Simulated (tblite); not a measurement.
**C3H9P (SMILES CCPC) at GFN1-xTB**

What is the electronic atomisation energy of C3H9P at GFN1-xTB? 

The results are computed with tblite 0.8.0.

9 further runs of the same task are left out: 9 set aside as unsound or not needed.

**1. The molecule**

The species is C3H9P (13 atoms), meant as a singlet with charge 0. SMILES: `CCPC`. The shape was relaxed beforehand at GFN1-xTB. This is one conformer, not always the lowest.

Bond lengths: C1–C2 1.530 Å, C2–P3 1.876 Å, P3–C4 1.868 Å, C1–H5 1.091 Å, C1–H6 1.091 Å, C1–H7 1.091 Å, C2–H8 1.095 Å, C2–H9 1.095 Å, P3–H10 1.412 Å, C4–H11 1.090 Å, C4–H12 1.090 Å, C4–H13 1.091 Å. Some angles: C1–C2–P3 111.3°, C2–P3–C4 98.1°, C1–C2–H8 109.4°, C1–C2–H9 108.9°, P3–C2–H8 111.7°, P3–C2–H9 108.3°, C2–C1–H5 110.3°, C2–C1–H6 110.6°, C2–C1–H7 110.6°, C2–P3–H10 94.5°.

**2. Vibrational wavenumbers at GFN1-xTB**

Contents of start.xyz:

```xyz
13

C     -0.444122     1.982188    -0.260159
C     -0.586633     0.460123    -0.193225
P      1.076982    -0.387981    -0.372495
C      0.561638    -2.095167     0.182390
H     -1.425134     2.457718    -0.210574
H      0.159554     2.348429     0.571626
H      0.038713     2.281376    -1.191761
H     -1.083886     0.181657     0.741867
H     -1.231681     0.128509    -1.012973
H      1.543787     0.011296     0.898999
H     -0.052219    -2.560690    -0.588864
H      1.446443    -2.716698     0.319817
H     -0.003443    -2.090770     1.115371
```

Contents of xtb_job.py:

```python
import json
import numpy as np
from tblite.interface import Calculator
from tblite.interface import symbols_to_numbers
from ase.data import atomic_masses

symbols = list(map(str, np.loadtxt("start.xyz", skiprows=2, usecols=0, dtype=str, ndmin=1)))
numbers = np.array(symbols_to_numbers(symbols))
positions = np.loadtxt("start.xyz", skiprows=2, usecols=(1, 2, 3), ndmin=2) / 0.52917721

xtb = Calculator("GFN1-xTB", numbers, positions, charge=0, uhf=0)
xtb.set("verbosity", 0)
xtb.set("accuracy", 0.01)
result = xtb.singlepoint()
h = 0.005  # bohr
n = positions.size
H, D = np.zeros((n, n)), np.zeros((n, 3))
for a in range(n):
    g, d = [], []
    for sign in (1, -1):
        x = positions.ravel().copy()
        x[a] += sign * h
        xtb.update(x.reshape(-1, 3))
        y = xtb.singlepoint()
        g.append(y.get('gradient').ravel())
        d.append(y.get('dipole'))
    H[a], D[a] = (g[0] - g[1]) / (2 * h), (d[0] - d[1]) / (2 * h)
mass = np.repeat(atomic_masses[numbers], 3)
H = (H + H.T) / 2 / np.sqrt(np.outer(mass, mass))
# project out translations and rotations
com = positions - atomic_masses[numbers] @ positions / atomic_masses[numbers].sum()
T = [np.tile(v, len(numbers)) for v in np.eye(3)] + [np.cross(com, v).ravel() for v in np.eye(3)]
U, sv, _ = np.linalg.svd((np.array(T) * np.sqrt(mass)).T)
Q = U[:, (sv > 1e-3 * sv.max()).sum():]
w, V = np.linalg.eigh(Q.T @ H @ Q)
freq = np.sign(w) * np.sqrt(np.abs(w)) * 5140.487
inten = (((Q @ V).T / np.sqrt(mass)) @ D) ** 2
inten = inten.sum(axis=1) * 974.88
print(f"E = {result.get('energy'):.8f} Eh, max gradient {np.abs(result.get('gradient')).max():.2e} Eh/bohr")
print("mode   frequency/cm^-1   IR/(km/mol)")
for i, (v, s) in enumerate(zip(freq, inten), 1):
    print(f"{i:4d} {v:14.2f} {s:14.3f}")
zpe = freq[freq > 0].sum() / 2 / 219474.63
print(f"imaginary modes: {(freq < -10).sum()}, zero-point energy {zpe:.6f} Eh = {zpe * 627.5095:.4f} kcal/mol")
out = {k: np.asarray(result.get(k)).tolist() for k in ("energy", "gradient", "charges", "dipole", "orbital-energies", "orbital-occupations")}
out.update(symbols=symbols, positions=(positions * 0.529177210903).tolist(), frequencies=freq.tolist(), intensities=inten.tolist(), zpe=zpe)
json.dump(out, open("results.json", "w"))
```

On the command line:

```
$ python xtb_job.py
```

The program printed:

```text
E = -13.82388110 Eh, max gradient 2.48e-05 Eh/bohr
mode   frequency/cm^-1   IR/(km/mol)
   1          66.88          0.292
   2         148.67          0.092
   3         179.07          0.126
   4         201.16          0.072
   5         303.19          1.475
   6         657.76         33.843
   7         693.70         70.225
   8         700.52         29.522
   9         733.08          6.048
  10         844.88         51.657
  11         863.62         51.448
  12         978.37         71.139
  13         995.65          4.888
  14        1025.04         34.614
  15        1065.67          9.003
  16        1228.81          4.432
  17        1259.74          6.069
  18        1318.29         14.656
  19        1394.77          8.062
  20        1447.52          4.660
  21        1449.30          6.906
  22        1457.15          7.170
  23        1480.64          8.674
  24        1484.27          9.118
  25        2214.34        526.217
  26        2984.97         19.428
  27        3010.01         20.272
  28        3013.83          8.870
  29        3026.00         18.441
  30        3055.38         14.501
  31        3063.84         13.137
  32        3065.91         21.074
  33        3068.91         24.159
imaginary modes: 0, zero-point energy 0.110448 Eh = 69.3070 kcal/mol
```

Run time: 0.6 s. Hardware: 1 thread of Arm Neoverse V1, shared host.

**3. The C atom: the energy at GFN1-xTB**

Contents of script.py:

```python
# GFN1-xTB single point
import json
import numpy as np
from tblite.interface import Calculator

symbols = ["C"]
numbers = np.array([6])
positions = np.array([  # bohr
    [0.000000, 0.000000, 0.000000],
])

calculator = Calculator("GFN1-xTB", numbers, positions, charge=0, uhf=2)
calculator.set("accuracy", 0.1)
calculator.add("spin-polarization", 1.0)
sp = calculator.singlepoint()

print(f"Energy: {sp.get('energy'):.8f} Eh")
eps = np.atleast_2d(sp.get("orbital-energies")) * 27.211386
occ = np.atleast_2d(sp.get("orbital-occupations"))
filled = occ.sum(axis=0) if eps.shape[0] == 1 else occ[0]
homo = np.nonzero(filled > 0.5)[0].max()
print("  MO   occupation   energy/eV")
for i in range(max(0, homo - 4), min(eps.shape[1], homo + 5)):
    print(f"{i + 1:4d} {filled[i]:10.4f} {eps[0, i]:12.4f}")
mu = sp.get("dipole") * 2.541746
print(f"dipole: {np.linalg.norm(mu):.4f} D, components " + " ".join(f"{c:.4f}" for c in mu))
q = sp.get("charges")
print("Charges:", " ".join(f"{s}{i + 1}={c:+.4f}" for i, (s, c) in enumerate(zip(symbols, q))))
out = {k: np.asarray(sp.get(k)).tolist() for k in ("energy", "gradient", "charges", "dipole", "orbital-energies", "orbital-occupations")}
out.update(symbols=symbols, positions=(positions * 0.529177210903).tolist())
json.dump(out, open("results.json", "w"))
```

Run the same way, it converges to -1.78467 Eh (log not shown).

**4. The H atom: the energy at GFN1-xTB**

Contents of input.xyz:

```xyz
1

H      0.000000     0.000000     0.000000
```

Contents of xtb_job.py:

```python
import json
import numpy as np
from ase.io import read
from tblite.ase import TBLite
from ase.units import Debye

atoms = read("input.xyz")
start = atoms.get_positions()

atoms.calc = TBLite(
    method="GFN1-xTB",
    multiplicity=2,
    accuracy=0.1,
    spin_polarization=1.0,
)
print(f"E: {atoms.get_potential_energy():.6f} eV")
print(f"Dipole: {np.linalg.norm(atoms.get_dipole_moment()) / Debye:.4f} D")
for a, q in zip(atoms, atoms.get_charges()):
    print(f"{a.symbol}{a.index + 1} {q:+.4f}")
json.dump(dict(energy=atoms.get_potential_energy(), forces=atoms.get_forces().tolist(), dipole=atoms.get_dipole_moment().tolist(), charges=atoms.get_charges().tolist(),
               symbols=atoms.get_chemical_symbols(), start=start.tolist(), final=atoms.positions.tolist()), open("results.json", "w"))
```

Run the same way, it converges to -0.43724 Eh (log not shown).

**5. The P atom: the energy at GFN1-xTB**

Contents of calc.py:

```python
"""GFN1-xTB single point with ASE"""
import json
import numpy as np
from ase import Atoms
from ase.units import Bohr
from tblite.ase import TBLite
from ase.units import Debye

system = Atoms(["P"], positions=Bohr * np.array([
    [0.000000, 0.000000, 0.000000],
]))
start = system.get_positions()

system.calc = TBLite(
    method="GFN1-xTB",
    multiplicity=4,
    accuracy=0.1,
    spin_polarization=1.0,
    verbosity=0,
)
print(f"E: {system.get_potential_energy():.6f} eV")
print(f"Dipole: {np.linalg.norm(system.get_dipole_moment()) / Debye:.4f} D")
for a, q in zip(system, system.get_charges()):
    print(f"{a.symbol}{a.index + 1} {q:+.4f}")
json.dump(dict(energy=system.get_potential_energy(), forces=system.get_forces().tolist(), dipole=system.get_dipole_moment().tolist(), charges=system.get_charges().tolist(),
               symbols=system.get_chemical_symbols(), start=start.tolist(), final=system.positions.tolist()), open("results.json", "w"))
```

Run the same way, it converges to -2.48848 Eh (log not shown).

**6. Results**

At GFN1-xTB:

```
                                     quantity         value
                       molecule: total energy  -13.82388 Eh
                      molecule: dipole moment        1.27 D
                        molecule: HOMO energy     -11.18 eV
                        molecule: LUMO energy      -5.31 eV
                      molecule: HOMO–LUMO gap       5.86 eV
           molecule: largest force on an atom    0.002 eV/Å
         molecule: lowest harmonic wavenumber       67 cm⁻¹
        molecule: highest harmonic wavenumber     3069 cm⁻¹
                  molecule: zero-point energy  290.0 kJ/mol
                         C atom: total energy   -1.78467 Eh
                        C atom: dipole moment        0.00 D
C atom: HOMO energy (as the program lists it)     -11.29 eV
             C atom: largest force on an atom    0.000 eV/Å
                         H atom: total energy   -0.43724 Eh
                        H atom: dipole moment        0.00 D
             H atom: largest force on an atom    0.000 eV/Å
                         P atom: total energy   -2.48848 Eh
                        P atom: dipole moment        0.00 D
             P atom: largest force on an atom    0.000 eV/Å
                electronic atomisation energy     55.680 eV
```

In words: Taking the molecule apart into free atoms costs 55.68 eV (5372 kJ/mol), before zero-point energy and without spin-orbit coupling. Tight-binding and semi-empirical models aren't fitted to free atoms, so this value can be far from the true one. All 33 modes (molecule) are real, so the shape is a minimum at this level.
